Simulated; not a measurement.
# B2W: what a guessed cell relaxes into, part 2 of 3

Where does this trial cell of B2W go when cell and atoms are let free?

DFT PBE, scalar-relativistic, plane waves, PAW. Earlier steps stand in the parts before.

### Step 3. Coarse relaxation

The input, input.yaml:

```yaml
crystal:
  lattice:
    - [3.41495694, 0.0, 0.0]
    - [0.0, 3.41495694, 0.0]
    - [0.0, 0.0, 5.5923332]
  atoms:
    - { symbol: B, position: [0.1786444, 0.1786444, 0.3164825] }
    - { symbol: B, position: [0.8213556, 0.8213556, 0.3164825] }
    - { symbol: B, position: [0.8213556, 0.1786444, 0.3164825] }
    - { symbol: B, position: [0.1786444, 0.8213556, 0.3164825] }
    - { symbol: W, position: [0.5, 0.5, 0.51517454] }
    - { symbol: W, position: [0.0, 0.0, 0.99741663] }
basis:
  ecutwfc: 420
kpoints:
  mp_grid: { grid: [6, 6, 4] }
hamiltonian:
  xc: pbe
scf:
  occupations: { method: gaussian, width: 0.1 }
  lower_state_search: "off"
output:
  forces: true
  stress: true
  eigenvalues: true
relax:
  adjacent_minimum: "off"
  f_tol: 0.04
  max_steps: 70
  cell: { stress_tol: 0.4 }
```

Run with:

```
$ dft run input.yaml --threads 1 --pin off --max-ram 2560MiB --backend cpu --events-out ev --progress --plain --runs-dir out
```

The program printed:

```text
Warning: RAYON_NUM_THREADS=1 ignored (pool sized by the plan → 1); use --threads N
Engine: dft, x86_64-unknown-linux-gnu
Pseudopotentials: kind: paw
Pseudopotential: B, paw, valence charge 3, recommended cutoff 420 eV (normal), B.paw
Pseudopotential: W, paw, valence charge 14, recommended cutoff 420 eV (normal), W.paw
Functional definition: PBE
  parameter kappa = 0.804
  parameter beta = 0.06672455060314922
  exchange = pbe_x(kappa = kappa, mu = beta*pi^2/3)
  correlation = pbe_c(beta = beta)
Crystal: 6 atoms, lattice volume = 65.217 Å³
Basis set: ecut = 420 eV, 1287 PW (Γ), exchange–correlation on 48×48×80 points (8 copies of the dense FFT grid, shifted against one another)
Bands: 26, of which v1, the nominal top of the filled ones, is band 20 counted from 1 (19 counted from 0)
Symmetry: 8 space group operations
Space group: P4mm (ITA 99), of the structure as read, at distance tolerance 4.0e-5 Å
k-points: 30 of 144 (time reversal used)
Non-local potential: B, projectors of the file, l = 0: 2, l = 1: 2, l = 2: 1
Non-local potential: W, projectors of the file, l = 0: 3, l = 1: 2, l = 2: 2, l = 3: 1
PAW form: soft (Blöchl's): semilocal exchange-correlation on the pseudo side does not see the compensation charge
PAW one-centre angular grid: B, 110 points (default); XC on 64 Gauss nodes
PAW one-centre angular grid: W, 590 points (default); XC on 64 Gauss nodes
Initial density: superposition of atomic densities (neutral atoms: chi_scale 0, normalization atom), corrected by the library's trained network
Initial wavefunctions: pseudopotential atomic-orbital guess
Functional: x = pbe(κ = 0.804, μ = 0.2195149727645171), c = pbe(β = 0.06672455060314922)
SCF iter   1: F=—  HF=-21366.540772 eV  |F-HF|=—  |Δ(HF+E_count)|=         —  Δρ=2.22e-2  dr2=4.73e-1  ethr=1.77e-3  ⟨swp⟩=5.8  Hψ=3669  notcnv=0
preconditioner: auto → Kerker (q_TF=auto, 2.515 Å⁻¹)  [metal: Δε(μ)=0.022 eV  Ē_g=7.173 eV  σ=0.100 eV  W_gap=0.12  n_scr=16 (ndim 8)  ℏωp=22.5 eV  f_vac=0.000  D(μ)=3.52/eV (n_scr^D=36)]
SCF iter   2: F=—  HF=-21366.502333 eV  |F-HF|=—  |Δ(HF+E_count)|=   3.84e-2  Δρ=1.28e-2  dr2=1.73e-1  ethr=1.18e-3  ⟨swp⟩=1.2  Hψ=1028  notcnv=0
SCF iter   3: F=—  HF=-21366.481827 eV  |F-HF|=—  |Δ(HF+E_count)|=   2.05e-2  Δρ=1.66e-3  dr2=4.26e-3  ethr=4.32e-4  ⟨swp⟩=2.6  Hψ=1292  notcnv=0  defer=1
SCF iter   4: F=—  HF=-21366.481433 eV  |F-HF|=—  |Δ(HF+E_count)|=   3.94e-4  Δρ=4.37e-4  dr2=2.32e-4  ethr=1.06e-5  ⟨swp⟩=2.1  Hψ=987  notcnv=0  defer=1
SCF iter   5: F=—  HF=-21366.481415 eV  |F-HF|=—  |Δ(HF+E_count)|=   1.86e-5  Δρ=1.18e-4  dr2=1.17e-5  ethr=5.80e-7  ⟨swp⟩=2.1  Hψ=978  notcnv=0  defer=1
SCF iter   6: F=—  HF=-21366.481375 eV  |F-HF|=—  |Δ(HF+E_count)|=   3.95e-5  Δρ=3.01e-5  dr2=8.18e-7  ethr=2.92e-8  ⟨swp⟩=2.1  Hψ=1033  notcnv=0  defer=13
SCF iter   7: F=-21366.481375 eV  HF=-21366.481375 eV  |F-HF|=2.06e-8  |Δ(HF+E_count)|=   1.27e-7  Δρ=5.65e-6  dr2=4.40e-8  ethr=2.50e-10  ⟨swp⟩=10.2  Hψ=3837  notcnv=0
SCF 1 converged in 7 iterations: F = -21366.481375 eV  dr2 = 4.40e-8
relax step   1: F+E_penalty+E_count = -21366.48137538 eV  Δ(F+E_penalty+E_count) = +0.000e0 eV  max|allowed force component| = 1.830e1 eV/Å  Δτ_max = 0.0000 Å  P = +123.685 GPa  Ω = 65.217 Å³  (7 SCF iters, dr2 threshold 1.00e-7 eV, accepted)
Crystal: 6 atoms, lattice volume = 70.161 Å³
Basis set: ecut = 420 eV, 1351 PW (Γ), exchange–correlation on 48×48×80 points (8 copies of the dense FFT grid, shifted against one another)
Initial density: handed on by an earlier stage of this run
Initial wavefunctions: those handed on with the density
SCF iter   1: F=—  HF=-21381.367965 eV  |F-HF|=—  |Δ(HF+E_count)|=         —  Δρ=1.05e-1  dr2=2.19e1  ethr=3.10e-3  ⟨swp⟩=6.0  Hψ=3619  notcnv=0
preconditioner: auto → Kerker (q_TF=auto, 2.484 Å⁻¹)  [metal: Δε(μ)=0.011 eV  Ē_g=6.243 eV  σ=0.100 eV  W_gap=0.06  n_scr=16 (ndim 8)  ℏωp=21.7 eV  f_vac=0.000  D(μ)=5.49/eV (n_scr^D=58)]
SCF iter   2: F=—  HF=-21379.198965 eV  |F-HF|=—  |Δ(HF+E_count)|=    2.17e0  Δρ=5.66e-2  dr2=6.97e0  ethr=3.10e-3  ⟨swp⟩=2.5  Hψ=1515  notcnv=0  defer=36
SCF iter   3: F=—  HF=-21378.285062 eV  |F-HF|=—  |Δ(HF+E_count)|=   9.14e-1  Δρ=1.02e-2  dr2=4.49e-2  ethr=3.10e-3  ⟨swp⟩=3.0  Hψ=1310  notcnv=0  defer=36
SCF iter   4: F=—  HF=-21378.278426 eV  |F-HF|=—  |Δ(HF+E_count)|=   6.64e-3  Δρ=2.80e-3  dr2=1.62e-2  ethr=1.12e-4  ⟨swp⟩=2.8  Hψ=1431  notcnv=0  defer=28
SCF iter   5: F=—  HF=-21378.276707 eV  |F-HF|=—  |Δ(HF+E_count)|=   1.72e-3  Δρ=5.28e-4  dr2=4.13e-4  ethr=4.06e-5  ⟨swp⟩=1.6  Hψ=832  notcnv=0  defer=28
SCF iter   6: F=—  HF=-21378.276677 eV  |F-HF|=—  |Δ(HF+E_count)|=   2.98e-5  Δρ=1.88e-4  dr2=3.93e-5  ethr=1.03e-6  ⟨swp⟩=2.1  Hψ=1002  notcnv=0  defer=28
SCF iter   7: F=—  HF=-21378.276679 eV  |F-HF|=—  |Δ(HF+E_count)|=   2.16e-6  Δρ=4.12e-5  dr2=2.19e-6  ethr=9.82e-8  ⟨swp⟩=2.5  Hψ=1025  notcnv=0  defer=28
SCF iter   8: F=-21378.276679 eV  HF=-21378.276679 eV  |F-HF|=6.96e-8  |Δ(HF+E_count)|=   8.85e-8  Δρ=9.96e-6  dr2=1.52e-7  ethr=1.50e-9  ⟨swp⟩=10.5  Hψ=3727  notcnv=0
SCF 2 converged in 8 iterations: F = -21378.276679 eV  dr2 = 1.52e-7
relax step   2: F+E_penalty+E_count = -21378.27667899 eV  Δ(F+E_penalty+E_count) = -1.180e1 eV  max|allowed force component| = 9.626e0 eV/Å  Δτ_max = 0.1943 Å  P = +51.728 GPa  Ω = 70.161 Å³  energy of the carried Pulay correction = -6.621e-3 eV  (8 SCF iters, dr2 threshold 6.00e-7 eV, accepted)
Crystal: 6 atoms, lattice volume = 70.818 Å³
Basis set: ecut = 420 eV, 1391 PW (Γ), exchange–correlation on 48×48×80 points (8 copies of the dense FFT grid, shifted against one another)
SCF iter   1: F=—  HF=-21385.407705 eV  |F-HF|=—  |Δ(HF+E_count)|=         —  Δρ=6.91e-2  dr2=9.78e0  ethr=3.10e-3  ⟨swp⟩=5.9  Hψ=3421  notcnv=0
preconditioner: auto → Kerker (q_TF=auto, 2.481 Å⁻¹)  [metal: Δε(μ)=0.012 eV  Ē_g=6.204 eV  σ=0.100 eV  W_gap=0.07  n_scr=20 (ndim 8)  ℏωp=21.6 eV  f_vac=0.000  D(μ)=5.58/eV (n_scr^D=58)]
SCF iter   2: F=—  HF=-21384.344372 eV  |F-HF|=—  |Δ(HF+E_count)|=    1.06e0  Δρ=3.62e-2  dr2=2.95e0  ethr=3.10e-3  ⟨swp⟩=2.7  Hψ=1463  notcnv=0  defer=34
SCF iter   3: F=—  HF=-21383.906532 eV  |F-HF|=—  |Δ(HF+E_count)|=   4.38e-1  Δρ=5.24e-3  dr2=1.30e-2  ethr=3.10e-3  ⟨swp⟩=2.3  Hψ=1285  notcnv=0  defer=34
SCF iter   4: F=—  HF=-21383.903781 eV  |F-HF|=—  |Δ(HF+E_count)|=   2.75e-3  Δρ=1.13e-3  dr2=1.90e-3  ethr=3.25e-5  ⟨swp⟩=2.5  Hψ=1449  notcnv=0  defer=28
SCF iter   5: F=—  HF=-21383.903571 eV  |F-HF|=—  |Δ(HF+E_count)|=   2.10e-4  Δρ=3.12e-4  dr2=1.16e-4  ethr=4.76e-6  ⟨swp⟩=2.3  Hψ=999  notcnv=0  defer=28
SCF iter   6: F=—  HF=-21383.903547 eV  |F-HF|=—  |Δ(HF+E_count)|=   2.42e-5  Δρ=7.04e-5  dr2=5.21e-6  ethr=2.90e-7  ⟨swp⟩=2.4  Hψ=1043  notcnv=0  defer=28
SCF iter   7: F=-21383.903548 eV  HF=-21383.903548 eV  |F-HF|=9.93e-8  |Δ(HF+E_count)|=   7.93e-7  Δρ=1.61e-5  dr2=3.46e-7  ethr=1.50e-9  ⟨swp⟩=10.2  Hψ=3909  notcnv=0
SCF 3 converged in 7 iterations: F = -21383.903548 eV  dr2 = 3.46e-7
relax step   3: F+E_penalty+E_count = -21383.90354766 eV  Δ(F+E_penalty+E_count) = -5.627e0 eV  max|allowed force component| = 4.475e0 eV/Å  Δτ_max = 0.1946 Å  P = +15.023 GPa  Ω = 70.818 Å³  energy of the carried Pulay correction = -7.465e-3 eV  (7 SCF iters, dr2 threshold 6.00e-7 eV, accepted)
[... from here on, the SCF cycles and remarks between the steps are left out ...]
relax step   4: F+E_penalty+E_count = -21386.50791854 eV  Δ(F+E_penalty+E_count) = -2.604e0 eV  max|allowed force component| = 1.809e0 eV/Å  Δτ_max = 0.2000 Å  P = +2.716 GPa  Ω = 67.865 Å³  energy of the carried Pulay correction = -3.607e-3 eV  (6 SCF iters, dr2 threshold 6.00e-7 eV, accepted)
relax step   5: F+E_penalty+E_count = -21387.19424541 eV  Δ(F+E_penalty+E_count) = -6.863e-1 eV  max|allowed force component| = 1.570e0 eV/Å  Δτ_max = 0.1187 Å  P = +1.661 GPa  Ω = 66.063 Å³  energy of the carried Pulay correction = -1.168e-3 eV  (6 SCF iters, dr2 threshold 6.00e-7 eV, accepted)
relax step   6: F+E_penalty+E_count = -21387.77670408 eV  Δ(F+E_penalty+E_count) = -5.825e-1 eV  max|allowed force component| = 1.708e0 eV/Å  Δτ_max = 0.1257 Å  P = +2.532 GPa  Ω = 64.047 Å³  energy of the carried Pulay correction = +1.642e-3 eV  (6 SCF iters, dr2 threshold 6.00e-7 eV, accepted)
relax step   7: F+E_penalty+E_count = -21388.44099313 eV  Δ(F+E_penalty+E_count) = -6.643e-1 eV  max|allowed force component| = 1.943e0 eV/Å  Δτ_max = 0.1352 Å  P = +3.308 GPa  Ω = 62.184 Å³  energy of the carried Pulay correction = +4.317e-3 eV  (6 SCF iters, dr2 threshold 6.00e-7 eV, accepted)
relax step   8: F+E_penalty+E_count = -21389.12946654 eV  Δ(F+E_penalty+E_count) = -6.885e-1 eV  max|allowed force component| = 2.089e0 eV/Å  Δτ_max = 0.1351 Å  P = +5.423 GPa  Ω = 60.167 Å³  energy of the carried Pulay correction = +7.303e-3 eV  (6 SCF iters, dr2 threshold 6.00e-7 eV, accepted)
relax step   9: F+E_penalty+E_count = -21390.03689813 eV  Δ(F+E_penalty+E_count) = -9.074e-1 eV  max|allowed force component| = 1.909e0 eV/Å  Δτ_max = 0.1949 Å  P = +1.961 GPa  Ω = 59.194 Å³  energy of the carried Pulay correction = +8.778e-3 eV  (6 SCF iters, dr2 threshold 6.00e-7 eV, accepted)
relax step  10: F+E_penalty+E_count = -21390.75965135 eV  Δ(F+E_penalty+E_count) = -7.228e-1 eV  max|allowed force component| = 1.245e0 eV/Å  Δτ_max = 0.1607 Å  P = +11.210 GPa  Ω = 57.151 Å³  energy of the carried Pulay correction = +1.195e-2 eV  (6 SCF iters, dr2 threshold 6.00e-7 eV, accepted)
relax step  11: F+E_penalty+E_count = -21391.18257697 eV  Δ(F+E_penalty+E_count) = -4.229e-1 eV  max|allowed force component| = 5.040e-1 eV/Å  Δτ_max = 0.0699 Å  P = -2.360 GPa  Ω = 60.190 Å³  energy of the carried Pulay correction = +7.269e-3 eV  (6 SCF iters, dr2 threshold 6.00e-7 eV, accepted)
relax step  12: F+E_penalty+E_count = -21391.26484263 eV  Δ(F+E_penalty+E_count) = -8.227e-2 eV  max|allowed force component| = 2.467e-1 eV/Å  Δτ_max = 0.0387 Å  P = +11.366 GPa  Ω = 58.561 Å³  energy of the carried Pulay correction = +9.751e-3 eV  (6 SCF iters, dr2 threshold 6.00e-7 eV, accepted)
relax step  13: F+E_penalty+E_count = -21391.32223916 eV  Δ(F+E_penalty+E_count) = -5.740e-2 eV  max|allowed force component| = 7.619e-2 eV/Å  Δτ_max = 0.0173 Å  P = -4.441 GPa  Ω = 61.420 Å³  energy of the carried Pulay correction = +5.437e-3 eV  (6 SCF iters, dr2 threshold 6.00e-7 eV, accepted)
relax step  14: F+E_penalty+E_count = -21391.34324434 eV  Δ(F+E_penalty+E_count) = -2.101e-2 eV  max|allowed force component| = 1.182e-2 eV/Å  Δτ_max = 0.0059 Å  P = +0.194 GPa  Ω = 60.402 Å³  energy of the carried Pulay correction = +6.951e-3 eV  (6 SCF iters, dr2 threshold 6.00e-7 eV, accepted)
relax step  15: F+E_penalty+E_count = -21391.34510818 eV  Δ(F+E_penalty+E_count) = -1.864e-3 eV  max|allowed force component| = 2.011e-2 eV/Å  Δτ_max = 0.0011 Å  P = +1.577 GPa  Ω = 59.948 Å³  energy of the carried Pulay correction = +7.634e-3 eV  (6 SCF iters, dr2 threshold 6.00e-7 eV, accepted)
relax step  16: F+E_penalty+E_count = -21391.34840419 eV  Δ(F+E_penalty+E_count) = -3.296e-3 eV  max|allowed force component| = 2.078e-3 eV/Å  Δτ_max = 0.0011 Å  P = +0.390 GPa  Ω = 60.255 Å³  energy of the carried Pulay correction = +7.171e-3 eV  (6 SCF iters, dr2 threshold 6.00e-7 eV, accepted)
relax step  17: F+E_penalty+E_count = -21391.34842890 eV  Δ(F+E_penalty+E_count) = -2.470e-5 eV  max|allowed force component| = 4.800e-4 eV/Å  Δτ_max = 0.0001 Å  P = +0.037 GPa  Ω = 60.314 Å³  energy of the carried Pulay correction = +7.082e-3 eV  (6 SCF iters, dr2 threshold 6.00e-7 eV, accepted)
relax step  18: F+E_penalty+E_count = -21391.53642832 eV  Δ(F+E_penalty+E_count) = -1.880e-1 eV  max|allowed force component| = 4.777e-4 eV/Å  Δτ_max = 0.0000 Å  P = +3.093 GPa  Ω = 60.314 Å³  stress off target by 4.78e0 GPa  SCF on the basis re-selected at this cell (its energy is not comparable with the rows above)  (6 SCF iters)
relax step  19: F+E_penalty+E_count = -21391.59773594 eV  Δ(F+E_penalty+E_count) = -6.131e-2 eV  max|allowed force component| = 7.535e-3 eV/Å  Δτ_max = 0.0005 Å  P = +2.821 GPa  Ω = 61.358 Å³  energy of the carried Pulay correction = -1.044e-3 eV  (6 SCF iters, dr2 threshold 6.00e-7 eV, accepted)
relax step  20: F+E_penalty+E_count = -21391.59908721 eV  Δ(F+E_penalty+E_count) = -1.351e-3 eV  max|allowed force component| = 4.187e-3 eV/Å  Δτ_max = 0.0005 Å  P = +0.307 GPa  Ω = 61.557 Å³  energy of the carried Pulay correction = -1.299e-3 eV  (6 SCF iters, dr2 threshold 6.00e-7 eV, accepted)
relax step  21: F+E_penalty+E_count = -21391.60255534 eV  Δ(F+E_penalty+E_count) = -3.468e-3 eV  max|allowed force component| = 9.731e-4 eV/Å  Δτ_max = 0.0002 Å  P = -0.410 GPa  Ω = 62.046 Å³  energy of the carried Pulay correction = -1.798e-3 eV  (6 SCF iters, dr2 threshold 6.00e-7 eV, accepted)
relax step  22: F+E_penalty+E_count = -21391.60390977 eV  Δ(F+E_penalty+E_count) = -1.354e-3 eV  max|allowed force component| = 6.865e-4 eV/Å  Δτ_max = 0.0001 Å  P = -0.038 GPa  Ω = 61.873 Å³  energy of the carried Pulay correction = -1.619e-3 eV  (6 SCF iters, dr2 threshold 6.00e-7 eV, accepted)
iter 1 solved again at ethr=1.30e-8 eV; its pass at ethr=3.10e-3 eV (dr2=5.22e-6 eV) is discarded
SCF iter   1: F=—  HF=-21391.606637 eV  |F-HF|=—  |Δ(HF+E_count)|=         —  Δρ=2.31e-4  dr2=2.32e-6  ethr=1.30e-8  ⟨swp⟩=3.6  Hψ=5901  notcnv=0
preconditioner: auto → Kerker (q_TF=auto, 2.537 Å⁻¹)  [metal: Δε(μ)=0.063 eV  Ē_g=7.528 eV  σ=0.100 eV  W_gap=0.31  n_scr=18 (ndim 8)  ℏωp=23.1 eV  f_vac=0.000  D(μ)=1.99/eV (n_scr^D=18)]
SCF iter   2: F=—  HF=-21391.606642 eV  |F-HF|=—  |Δ(HF+E_count)|=   5.17e-6  Δρ=1.21e-4  dr2=6.43e-7  ethr=5.79e-9  ⟨swp⟩=1.0  Hψ=792  notcnv=0
iter 3 did not close the SCF: its close was put off for the readings that it lacked (scf_convergence_deferred on its scf_iter line)
SCF iter   3: F=-21391.606656 eV  HF=-21391.606656 eV  |F-HF|=3.08e-9  |Δ(HF+E_count)|=   1.40e-5  Δρ=4.31e-6  dr2=3.05e-9  ethr=1.61e-9  ⟨swp⟩=2.0  Hψ=1112  notcnv=0
iter 4 did not close the SCF: its close was put off for the readings that it lacked (scf_convergence_deferred on its scf_iter line)
SCF iter   4: F=-21391.606656 eV  HF=-21391.606656 eV  |F-HF|=1.16e-10  |Δ(HF+E_count)|=   3.78e-9  Δρ=7.65e-7  dr2=2.04e-10  ethr=7.63e-12  ⟨swp⟩=2.4  Hψ=1329  notcnv=0
iter 5 did not close the SCF: its close was put off for the readings that it lacked (scf_convergence_deferred on its scf_iter line)
SCF iter   5: F=-21391.606656 eV  HF=-21391.606656 eV  |F-HF|=3.64e-12  |Δ(HF+E_count)|=  1.53e-10  Δρ=1.00e-7  dr2=6.26e-12  ethr=1.00e-12  ⟨swp⟩=1.3  Hψ=867  notcnv=0
SCF iter   6: F=-21391.606656 eV  HF=-21391.606656 eV  |F-HF|=7.28e-12  |Δ(HF+E_count)|=  3.64e-12  Δρ=2.99e-8  dr2=8.88e-13  ethr=1.00e-12  ⟨swp⟩=1.5  Hψ=1746  notcnv=0
SCF 23 converged in 6 iterations: F = -21391.606656 eV  dr2 = 8.88e-13
relax step  23: F+E_penalty+E_count = -21391.60665628 eV  Δ(F+E_penalty+E_count) = -2.747e-3 eV  max|allowed force component| = 6.867e-4 eV/Å  Δτ_max = 0.0000 Å  P = +0.013 GPa  Ω = 61.873 Å³  stress off target by 2.60e-1 GPa  SCF on the basis re-selected at this cell (its energy is not comparable with the rows above)  (6 SCF iters)
basis re-selected at this cell: Δ(F+E_penalty+E_count) = -2.747e-3 eV, ΔP = +0.051 GPa vs the last step (what re-selecting the basis moved, of the pressure what is left beyond the Pulay correction that the steps carried, after the strain that the cell walked since its last selection, with what the two solves' SCF thresholds leave and, on support functions, any second-order correction that the steps lacked; it is no measure of the basis error at this ecutwfc). This SCF's stress stands 2.60e-1 GPa from its target on what of the cell is left free (relax.cell.stress_tol is 4.00e-1 GPa) and its largest allowed force component is 6.87e-4 eV/Å (relax.f_tol is 4.00e-2 eV/Å): within both
SCF converged after 6 iterations
Free energy (F): -21391.606656 eV
Harris-Foulkes:  -21391.606656 eV  (|F-HF|=7.28e-12)
Internal energy: -21391.596726 eV  (E = F + TS)
E sigma→0 (E₀):  -21391.601691 eV
Entropy (-TS):   -0.009930 eV (-1.655 meV/atom)
Fermi energy:    16.188136 eV
--- Per-component energies (eV) ---
  E_band       = -235.068400
  E_kinetic    = 1090.524477
  E_local      = -1775.379348  (includes V_loc(G=0)·N_el)
  E_nonlocal   = 46.963899
  E_hartree    = 646.509213
  E_xc         = -661.796200
  E_vxc        = -629.381659  (∫ρ·V_xc dr)
  E_paw        = -17439.210118  (= ΣΔE_a)
  E_vpaw       = -260.814048  (= ΣTr[D̂ρ^β])
  E_aug_tail   = -0.000157  (compensation charges beyond the density's cutoff)
  E_ewald      = -3299.208493
  E_smearing   = -0.009930  (= −TS)
  E_closure    = 0.000000  (closes the sum)
  Σ components = -21391.606656   (vs F -21391.606656, Δ=0.00e0)
--- Forces (eV/Å), atoms counted from 1 ---
  atom   1  B      0.00000616     0.00000616     0.00010883
  atom   2  B     -0.00000616    -0.00000616     0.00010883
  atom   3  B     -0.00000616     0.00000616     0.00010883
  atom   4  B      0.00000616    -0.00000616     0.00010883
  atom   5  W      0.00000000     0.00000000    -0.00068668
  atom   6  W     -0.00000000     0.00000000     0.00025134
  max |Σ_I F_I| component: 1.16e-8 eV/Å
--- Stress (GPa, compression-positive) ---
       -0.109937       0.000000      -0.000000
        0.000000      -0.109937      -0.000000
       -0.000000      -0.000000       0.260310
  P = ⅓ Tr σ = 0.0135 GPa (0.135 kbar)
--- Band table (eV; the first three rows and the last of 30) ---
  k-point 0: bands = ["-57.9875", "-57.9603", "-22.4558", "-22.3757", "-22.3561", "-22.3561", "-22.0705", "-22.0705", "2.8231", "7.3061", "8.9651", "10.7835", "10.7835", "11.1140", "12.0271", "12.1383", "12.1383", "14.5021", "14.5021", "14.9788", "16.6436", "16.6436", "18.1489", "18.2589", "18.8901", "20.5139"]
  k-point 1: bands = ["-57.9843", "-57.9570", "-22.5612", "-22.4814", "-22.3460", "-22.3460", "-22.0590", "-22.0590", "3.9007", "8.8221", "9.1092", "9.1092", "9.7315", "10.6569", "11.2642", "12.3078", "12.3078", "14.1980", "14.1980", "15.2037", "15.7623", "18.2879", "19.1379", "19.2121", "19.8759", "19.8759"]
  k-point 2: bands = ["-57.9812", "-57.9538", "-22.6645", "-22.5851", "-22.3359", "-22.3359", "-22.0474", "-22.0474", "5.7956", "8.2302", "8.2761", "8.2761", "11.1452", "11.2363", "11.2363", "11.4012", "11.4322", "12.9186", "15.4724", "15.4724", "16.6624", "18.1773", "18.2033", "18.4339", "19.5919", "22.3041"]
  k-point 29: bands = ["-57.9674", "-57.9674", "-22.6233", "-22.6233", "-22.3688", "-22.3688", "-22.0225", "-22.0225", "6.2806", "6.2806", "8.6729", "8.6729", "10.4689", "10.4689", "12.5863", "12.5863", "13.7012", "13.7012", "16.4241", "16.4241", "17.3647", "17.3647", "18.6999", "18.6999", "19.2960", "19.2960"]
--- Relaxed structure (21 steps of the walk, 21 accepted, 2 SCFs on fresh bases) ---
  F+E_penalty+E_count = -21391.60665628 eV   max|allowed force component| = 6.867e-4 eV/Å   (the final SCF, on the basis selected at the relaxed cell)
  cell:  # Å, volume = 61.8735 Å³
    - [4.342528543752051, -8.986706799490141e-34, -1.9697511621871734e-16]
    - [1.0620653490306532e-33, 4.342528543752051, 1.2733933761124136e-32]
    - [-3.2256643388416817e-16, 2.0853088864697476e-32, 3.2810968979618407]
  atoms:
    - { symbol: B, position: [0.2499999154598954, 0.24999991545989536, 0.29641915384855694] }
    - { symbol: B, position: [0.7500000845401044, 0.7500000845401044, 0.296419153848557] }
    - { symbol: B, position: [0.7500000845401044, 0.24999991545989536, 0.296419153848557] }
    - { symbol: B, position: [0.2499999154598954, 0.7500000845401044, 0.29641915384855694] }
    - { symbol: W, position: [0.49999999999999994, 0.5, 0.7964337226364071] }
    - { symbol: W, position: [-6.435077337472606e-17, -2.9367486242713645e-19, 0.7964108319693641] }
```

Run time: 1.9 min. Hardware: 1 thread of Intel Xeon Platinum 8259CL at 2.50GHz (Skylake/Cascade Lake), shared host; peak memory 0.42 GiB.

The steps of the relaxation:

| step | energy from step 1 (eV/cell) | largest force component (eV/Å) | pressure (GPa) | volume (Å³) |
| --- | --- | --- | --- | --- |
| 1 | 0.0000 | 18.2997 | 123.68 | 65.22 |
| 2 | -11.7953 | 9.6264 | 51.73 | 70.16 |
| 3 | -17.4222 | 4.4746 | 15.02 | 70.82 |
| 4 | -20.0265 | 1.8088 | 2.72 | 67.86 |
| 5 | -20.7129 | 1.5699 | 1.66 | 66.06 |
| 6 | -21.2953 | 1.7084 | 2.53 | 64.05 |
| 7 | -21.9596 | 1.9434 | 3.31 | 62.18 |
| 8 | -22.6481 | 2.0891 | 5.42 | 60.17 |
| 9 | -23.5555 | 1.9088 | 1.96 | 59.19 |
| 10 | -24.2783 | 1.2451 | 11.21 | 57.15 |
| 11 | -24.7012 | 0.5040 | -2.36 | 60.19 |
| 12 | -24.7835 | 0.2467 | 11.37 | 58.56 |
| 13 | -24.8409 | 0.0762 | -4.44 | 61.42 |
| 14 | -24.8619 | 0.0118 | 0.19 | 60.40 |
| 15 | -24.8637 | 0.0201 | 1.58 | 59.95 |
| 16 | -24.8670 | 0.0021 | 0.39 | 60.25 |
| 17 | -24.8671 | 0.0005 | 0.04 | 60.31 |
| 18 | -25.0551 | 0.0005 | 3.09 | 60.31 |
| 19 | -25.1164 | 0.0075 | 2.82 | 61.36 |
| 20 | -25.1177 | 0.0042 | 0.31 | 61.56 |
| 21 | -25.1212 | 0.0010 | -0.41 | 62.05 |
| 22 | -25.1225 | 0.0007 | -0.04 | 61.87 |
| 23 | -25.1253 | 0.0007 | 0.01 | 61.87 |

Step 1 is the start. Steps 18, 23 each repeat the geometry before them on a plane-wave basis chosen anew, so the energy can jump there without any move.

|  | before | after | change |
| --- | --- | --- | --- |
| a (Å) | 3.415 | 4.343 | +27.2 % |
| b (Å) | 3.415 | 4.343 | +27.2 % |
| c (Å) | 5.592 | 3.281 | -41.3 % |
| volume (Å³/atom) | 10.87 | 10.31 | -5.1 % |
| shortest distance (Å) | 1.220 | 2.171 | +78.0 % |
| space group (0.01 Å) | P4mm | P4/mmm | changed |

(Part 2 of 3 ends here.)
